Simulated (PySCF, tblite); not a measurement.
**C₄H₁₂AsNSi₂: geometry, infrared bands and NMR shifts**

Aim: predict the infrared bands and NMR shifts of C₄H₁₂AsNSi₂ (`N#CCC[SiH2]C[SiH2][AsH2]`).

Computed with tblite 0.8.0 and PySCF 2.14.0, with density-fitted response routines of our own, on a single molecule in the gas phase. Atoms are numbered from 0 throughout.

## (1) The starting structure

20 atoms, charge 0, multiplicity 1; geometry from: force field or distance geometry start.

Bonds of the start (Å): N0–C1 1.16, C1–C2 1.47, C2–C3 1.54, C3–Si4 1.89, Si4–C5 1.88, C5–Si6 1.87, Si6–As7 2.32, C2–H8 1.11, C2–H9 1.11, C3–H10 1.11, C3–H11 1.10, Si4–H12 1.47, Si4–H13 1.46, C5–H14 1.10, C5–H15 1.11, Si6–H16 1.47, Si6–H17 1.46, As7–H18 1.56, As7–H19 1.56.

## (2) Geometry optimisation with GFN2-xTB

What the job is given:

```
{"job": {"kind": "relax", "xc": "GFN2-xTB", "basis": "xTB"}, "charge": 0, "multiplicity": 1}
N      4.122300     1.283900    -1.121300
C      3.276700     0.699100    -0.585900
C      2.236300    -0.059800     0.116800
C      1.104400     0.892200     0.540400
Si    -0.239200    -0.047300     1.480000
C     -0.956500    -1.439900     0.442200
Si    -1.623500    -0.799300    -1.184400
As    -3.313800     0.744900    -0.807500
H      1.837000    -0.830600    -0.580000
H      2.665200    -0.560400     1.004000
H      1.504500     1.667200     1.223800
H      0.648200     1.374600    -0.335700
H      0.326600    -0.608700     2.714500
H     -1.305100     0.891500     1.835500
H     -0.162800    -2.180200     0.244700
H     -1.774500    -1.923100     1.024500
H     -2.164700    -1.930600    -1.943800
H     -0.547600    -0.182000    -1.960000
H     -2.295300     1.868200    -0.447300
H     -3.343100     1.151100    -2.314400
```

On the command line:

```
$ OMP_NUM_THREADS=1 python probes_run.py task.json out
```

This one command runs all jobs of the session in turn.

Output:

```text
step      E/eV     max force
  0    -635.96855    2.022
  1    -635.99020    4.933
  2    -636.09079    0.848
  3    -636.11617    0.372
  4    -636.13744    0.313
  5    -636.14439    0.289
  6    -636.15477    0.198
  7    -636.15767    0.128
  8    -636.16002    0.113
  9    -636.16197    0.122
 10    -636.16409    0.119
 11    -636.16573    0.104
 12    -636.16700    0.092
 13    -636.16808    0.093
 14    -636.16923    0.082
 15    -636.17041    0.085
 16    -636.17155    0.078
 17    -636.17250    0.067
 18    -636.17318    0.064
 19    -636.17363    0.041
 20    -636.17398    0.040
 21    -636.17437    0.058
 22    -636.17489    0.080
 23    -636.17544    0.078
 24    -636.17585    0.043
 25    -636.17613    0.031
 26    -636.17637    0.042
 27    -636.17663    0.055
 28    -636.17689    0.046
 29    -636.17713    0.035
 30    -636.17736    0.039
 31    -636.17760    0.042
 32    -636.17784    0.044
 33    -636.17805    0.034
 34    -636.17826    0.044
 35    -636.17855    0.046
 36    -636.17889    0.043
 37    -636.17918    0.044
 38    -636.17938    0.037
 39    -636.17955    0.034
 40    -636.17978    0.045
 41    -636.18012    0.051
 42    -636.18047    0.043
 43    -636.18074    0.037
 44    -636.18098    0.036
 45    -636.18121    0.039
 46    -636.18143    0.035
 47    -636.18161    0.028
 48    -636.18175    0.026
 49    -636.18191    0.042
 50    -636.18212    0.049
 51    -636.18235    0.040
 52    -636.18251    0.025
 53    -636.18259    0.017
 54    -636.18266    0.017
 55    -636.18273    0.021
 56    -636.18283    0.025
 57    -636.18295    0.024
 58    -636.18309    0.032
 59    -636.18328    0.033
 60    -636.18351    0.030
 61    -636.18372    0.030
 62    -636.18387    0.024
 63    -636.18397    0.020
 64    -636.18407    0.027
 65    -636.18416    0.028
 66    -636.18424    0.025
 67    -636.18432    0.021
 68    -636.18441    0.022
 69    -636.18454    0.028
 70    -636.18466    0.024
 71    -636.18475    0.020
 72    -636.18482    0.023
 73    -636.18491    0.025
 74    -636.18502    0.027
 75    -636.18514    0.023
 76    -636.18524    0.024
 77    -636.18531    0.018
 78    -636.18537    0.022
 79    -636.18545    0.031
 80    -636.18553    0.032
 81    -636.18561    0.026
 82    -636.18568    0.017
 83    -636.18575    0.018
 84    -636.18579    0.016
 85    -636.18583    0.013
 86    -636.18585    0.013
 87    -636.18589    0.017
 88    -636.18593    0.016
 89    -636.18598    0.025
 90    -636.18604    0.025
 91    -636.18610    0.016
 92    -636.18615    0.012
 93    -636.18618    0.011
 94    -636.18621    0.017
 95    -636.18625    0.018
 96    -636.18629    0.017
 97    -636.18633    0.012
 98    -636.18636    0.010
 99    -636.18638    0.011
100    -636.18640    0.013
101    -636.18643    0.015
102    -636.18647    0.012
103    -636.18649    0.010
```

Relaxation path: (not every step is listed)

```tsv
step	energy from step 0 (eV)	largest force (eV/Å)
0	0.0000	2.0216
1	-0.0216	4.9332
2	-0.1222	0.8476
3	-0.1476	0.3719
4	-0.1689	0.3127
5	-0.1758	0.2890
6	-0.1862	0.1984
7	-0.1891	0.1275
8	-0.1915	0.1128
17	-0.2039	0.0665
26	-0.2078	0.0418
35	-0.2100	0.0457
44	-0.2124	0.0356
53	-0.2140	0.0173
62	-0.2153	0.0244
71	-0.2162	0.0202
80	-0.2170	0.0323
89	-0.2174	0.0254
98	-0.2178	0.0105
99	-0.2178	0.0113
100	-0.2178	0.0128
101	-0.2179	0.0147
102	-0.2179	0.0123
103	-0.2179	0.0097
```

Close pairs (by a distance rule), those that changed most:

```tsv
bond	before (Å)	after (Å)	change (Å)
As7–H19	1.561	1.500	-0.061
As7–H18	1.558	1.500	-0.058
C5–Si6	1.871	1.914	+0.043
C1–C2	1.467	1.440	-0.027
C5–H15	1.114	1.091	-0.024
C2–H8	1.113	1.093	-0.020
Si4–C5	1.879	1.898	+0.019
C3–Si4	1.890	1.908	+0.018
```

The end geometry stands in the next job.

## (3) Harmonic vibrations with GFN2-xTB

What the job is given:

```
{"job": {"kind": "ir", "xc": "GFN2-xTB", "basis": "xTB"}, "charge": 0, "multiplicity": 1}
N      3.972579     1.410663    -1.136670
C      3.201365     0.761230    -0.596821
C      2.206527    -0.019142     0.092002
C      1.101997     0.883478     0.650244
Si    -0.230808    -0.102536     1.593773
C     -0.959000    -1.437259     0.457489
Si    -1.631459    -0.800063    -1.216972
As    -3.136140     0.922082    -0.791813
H      1.787477    -0.743000    -0.612339
H      2.695955    -0.568064     0.901549
H      1.550949     1.627057     1.310239
H      0.646896     1.436892    -0.173884
H      0.397937    -0.723943     2.769853
H     -1.282149     0.840161     2.011850
H     -0.224642    -2.221197     0.276592
H     -1.781877    -1.917488     0.988399
H     -2.280096    -1.933802    -1.903650
H     -0.478441    -0.436834    -2.063449
H     -2.084541     1.978306    -0.963526
H     -3.477676     1.054136    -2.246809
```

Output:

```text
mode    cm-1     km/mol
  1      17.0      1.00
  2      43.2      3.23
  3      67.3      1.95
  4      72.1      3.31
  5     102.6      0.22
  6     120.4      0.27
  7     135.2      5.57
  8     163.5      1.76
  9     206.3      0.90
 10     271.4      1.66
 11     363.8      6.75
 12     386.9      2.53
 13     393.9     37.85
 14     457.2     44.96
 15     501.7     10.04
 16     549.2      3.05
 17     571.1      6.04
 18     604.5     73.78
 19     634.4     35.73
 20     643.7     58.57
 21     663.5     13.50
 22     698.9     49.20
 23     730.3    484.88
 24     734.6     71.20
 25     768.6    241.36
 26     778.9    178.95
 27     813.1    311.83
 28     823.7    109.28
 29     899.1     22.43
 30     983.3      9.60
 31    1008.9     59.67
 32    1012.5    107.76
 33    1065.8      2.67
 34    1102.2     12.04
 35    1125.4     75.89
 36    1211.2     29.77
 37    1244.7      4.85
 38    1315.6      0.66
 39    1431.5      2.75
 40    1459.2      1.22
 41    1482.1      7.63
 42    1918.4    721.24
 43    1924.6    567.46
 44    2136.9    488.67
 45    2150.6    213.58
 46    2175.9    375.02
 47    2200.0    334.95
 48    2409.5    234.22
 49    2951.5      3.73
 50    2964.5     16.00
 51    2968.7     46.50
 52    2970.4     64.11
 53    2983.5     14.64
 54    2992.8     30.84
```

Which atoms move in the most intense modes:

```tsv
cm⁻¹	km/mol	atoms
730	484.9	H17 19 %, C5 17 %, H16 16 %, Si6 11 %
769	241.4	H13 18 %, C5 16 %, Si4 15 %, H12 13 %
813	311.8	H17 40 %, H16 36 %
1918	721.2	H18 87 %, H19 12 %
1925	567.5	H19 87 %, H18 12 %
2137	488.7	H17 66 %, H16 30 %
2176	375.0	H13 95 %
2200	334.9	H12 96 %
```

## (4) Nuclear shieldings: PBE0/pcSseg-1

Same as in step 3 but for these lines:

```diff
@@ -1,2 +1,2 @@
-{"job": {"kind": "ir", "xc": "GFN2-xTB", "basis": "xTB"}, "charge": 0, "multiplicity": 1}
+{"job": {"kind": "nmr", "xc": "PBE0", "basis": "pcSseg-1"}, "charge": 0, "multiplicity": 1}
 N      3.972579     1.410663    -1.136670
```

With the program's defaults for keys left out, this is: GIAO PBE0/pcSseg-1 NMR shielding, non-relativistic, gas phase.

Output:

```text
coarse grid: 75664 points
cycle   1  E = -3028.1185684015  dE = -2.658e-01  |g| = 8.421e-01  |ddm| = 4.120e+00
cycle   2  E = -3027.9955530933  dE =  1.230e-01  |g| = 1.023e+00  |ddm| = 1.247e+00
cycle   3  E = -3028.1666154501  dE = -1.711e-01  |g| = 4.099e-01  |ddm| = 9.934e-01
cycle   4  E = -3028.2003105907  dE = -3.370e-02  |g| = 8.320e-02  |ddm| = 2.869e-01
cycle   5  E = -3028.2016801901  dE = -1.370e-03  |g| = 1.997e-02  |ddm| = 8.819e-02
cycle   6  E = -3028.2017882481  dE = -1.081e-04  |g| = 3.685e-03  |ddm| = 2.399e-02
cycle   7  E = -3028.2017910754  dE = -2.827e-06  |g| = 1.153e-03  |ddm| = 5.014e-03
final grid: 157216 points
cycle   8  E = -3028.2018288837  dE =  1.142e-07  |g| = 1.595e-03  |ddm| = 4.365e-03
cycle   9  E = -3028.2018280004  dE =  8.834e-07  |g| = 2.529e-03  |ddm| = 3.703e-03
cycle  10  E = -3028.2018294668  dE = -1.466e-06  |g| = 5.696e-04  |ddm| = 2.221e-03
cycle  11  E = -3028.2018295371  dE = -7.025e-08  |g| = 3.768e-05  |ddm| = 4.048e-04
cycle  12  E = -3028.2018295374  dE = -3.756e-10  |g| = 1.082e-05  |ddm| = 5.948e-05
converged SCF energy = -3028.2018295374

GIAO shielding tensors (ppm)
atom      isotropic    diamagn.    paramagn.     s11        s22        s33       span
  0 N      -29.941     339.470    -369.411   -198.410   -186.564    295.152    493.563
  1 C       61.670     258.132    -196.462    -60.281    -49.951    295.241    355.522
  2 C      173.536     248.504     -74.969    163.065    172.185    185.357     22.291
  3 C      175.215     255.925     -80.710    166.197    172.158    187.290     21.093
  4 Si     391.013     881.442    -490.429    354.063    394.120    424.856     70.793
  5 C      196.705     258.381     -61.676    185.611    200.296    204.208     18.598
  6 Si     400.153     880.451    -480.298    359.974    392.681    447.805     87.830
  7 As    2020.580    2878.978    -858.397   1904.055   1979.754   2177.932    273.877
  8 H       29.593      31.713      -2.119     23.644     31.032     34.105     10.461
  9 H       29.683      27.652       2.031     23.896     29.582     35.571     11.675
 10 H       30.679      31.823      -1.144     25.591     29.332     37.113     11.522
 11 H       30.591      35.126      -4.535     26.186     30.063     35.525      9.340
 12 H       27.397      29.716      -2.319     23.231     25.369     33.591     10.360
 13 H       27.351      30.507      -3.156     23.373     27.272     31.408      8.034
 14 H       31.624      32.709      -1.085     26.728     28.536     39.609     12.881
 15 H       31.733      30.395       1.339     26.527     28.651     40.023     13.496
 16 H       27.018      29.003      -1.985     22.407     25.241     33.406     10.998
 17 H       26.936      30.877      -3.941     23.159     25.968     31.681      8.523
 18 H       29.874      31.036      -1.162     21.497     26.185     41.939     20.441
 19 H       29.905      28.884       1.022     22.487     23.580     43.649     21.162
```

Wall time 53 s (1 thread of Intel Xeon Platinum 8488C, shared host); peak memory 1 GiB.

The references, computed at this level on geometries of the same kind, shield at (ppm): 1H TMS 31.72, 13C TMS 186.9, 29Si TMS 349.2, 15N NH3 267.7, 75As AsH3 1989. Their shielding less the atom's gives the shift. The references are single molecules in the gas phase, so shifts against H2O, NH3, PH3, H3PO4 or CFCl3 are not on the usual liquid scales and can be off by tens of ppm. Shifts against hydride references such as AlH4− lie on their own scale. Atoms listed in one row are averaged.

```tsv
atoms	environment	σ (ppm)	δ (ppm)
C1	nitrile carbon	61.7	125.3
C2	sp3 CH2 α to a nitrile	173.5	13.4
C3	sp3 CH2 bonded to Si	175.2	11.7
C5	sp3 CH2 bonded to 2 Si	196.7	-9.8
H16, H17	hydrogen on a silicon bonded to C, As	26.98	4.74
H12, H13	hydrogen on a silicon bonded to 2 C	27.37	4.34
H8, H9	hydrogen on an sp3 CH2 α to a nitrile	29.64	2.08
H18, H19	hydrogen on an arsenic bonded to Si	29.89	1.83
H10, H11	hydrogen on an sp3 CH2 bonded to Si	30.64	1.08
H14, H15	hydrogen on an sp3 CH2 bonded to 2 Si	31.68	0.04
N0	nitrile nitrogen	-29.9	297.7
Si4	silicon bonded to 2 C, 2 H	391.0	-41.9
Si6	silicon bonded to C, As, 2 H	400.2	-51.0
As7	arsenic bonded to Si, 2 H	2021	-32
```

The run also stored atomic charges by several schemes (e):

```tsv
atoms	Mulliken	IAO	Hirshfeld	ESP fit
N0	-0.25	-0.25	-0.24	-0.48
C1	0.06	0.14	0.09	0.34
C2	-0.22	-0.29	-0.04	-0.16
C3	-0.56	-0.53	-0.15	-0.10
Si4	0.64	0.75	0.34	0.35
C5	-0.86	-0.82	-0.25	-0.49
Si6	0.54	0.54	0.26	0.39
As7	-0.35	-0.04	0.05	-0.20
```

Mayer bond orders: N0–C1 3.07, C1–C2 1.03, C2–C3 1.02, C3–Si4 0.88, Si4–C5 0.92, C5–Si6 0.90, Si6–As7 0.95.

## (5) Outcome

| quantity | value |
| --- | --- |
| strongest single infrared mode (GFN2-xTB) | 1918 cm⁻¹, 721 km/mol |
| zero-point energy (GFN2-xTB) | 86.4 kcal/mol |
| 13C shifts against TMS (PBE0/pcSseg-1) | 125.3, 13.4, 11.7, -9.8 ppm |
| 1H shifts against TMS (PBE0/pcSseg-1, means over atoms taken as alike) | 4.74, 4.34, 2.08, 1.83, 1.08, 0.04 ppm |
| 15N shifts against NH3 (PBE0/pcSseg-1) | 297.7 ppm |
| 29Si shifts against TMS (PBE0/pcSseg-1) | -41.9, -51.0 ppm |
| 75As shifts against AsH3 (PBE0/pcSseg-1) | -32 ppm |

In words: Relaxing lowered the energy by 0.218 eV in 103 steps; the close pair that moved most is As7–H19, from 1.561 to 1.500 Å. All 54 modes are real, so the xTB geometry is a minimum. The strongest single mode, at 1918 cm⁻¹, moves mainly H18. GFN2-xTB is a fitted tight-binding method: band positions and strengths are rough. Its intensities can rank the bands wrongly. C1 (nitrile carbon) lies farthest downfield among carbon, at 125.3 ppm; typical of a nitrile. At PBE0/pcSseg-1: The widest tensor belongs to N0: span 494 ppm, with a paramagnetic part of -369 ppm. Spin-orbit coupling is left out, which matters for shieldings and couplings at and beside the heavy atoms.
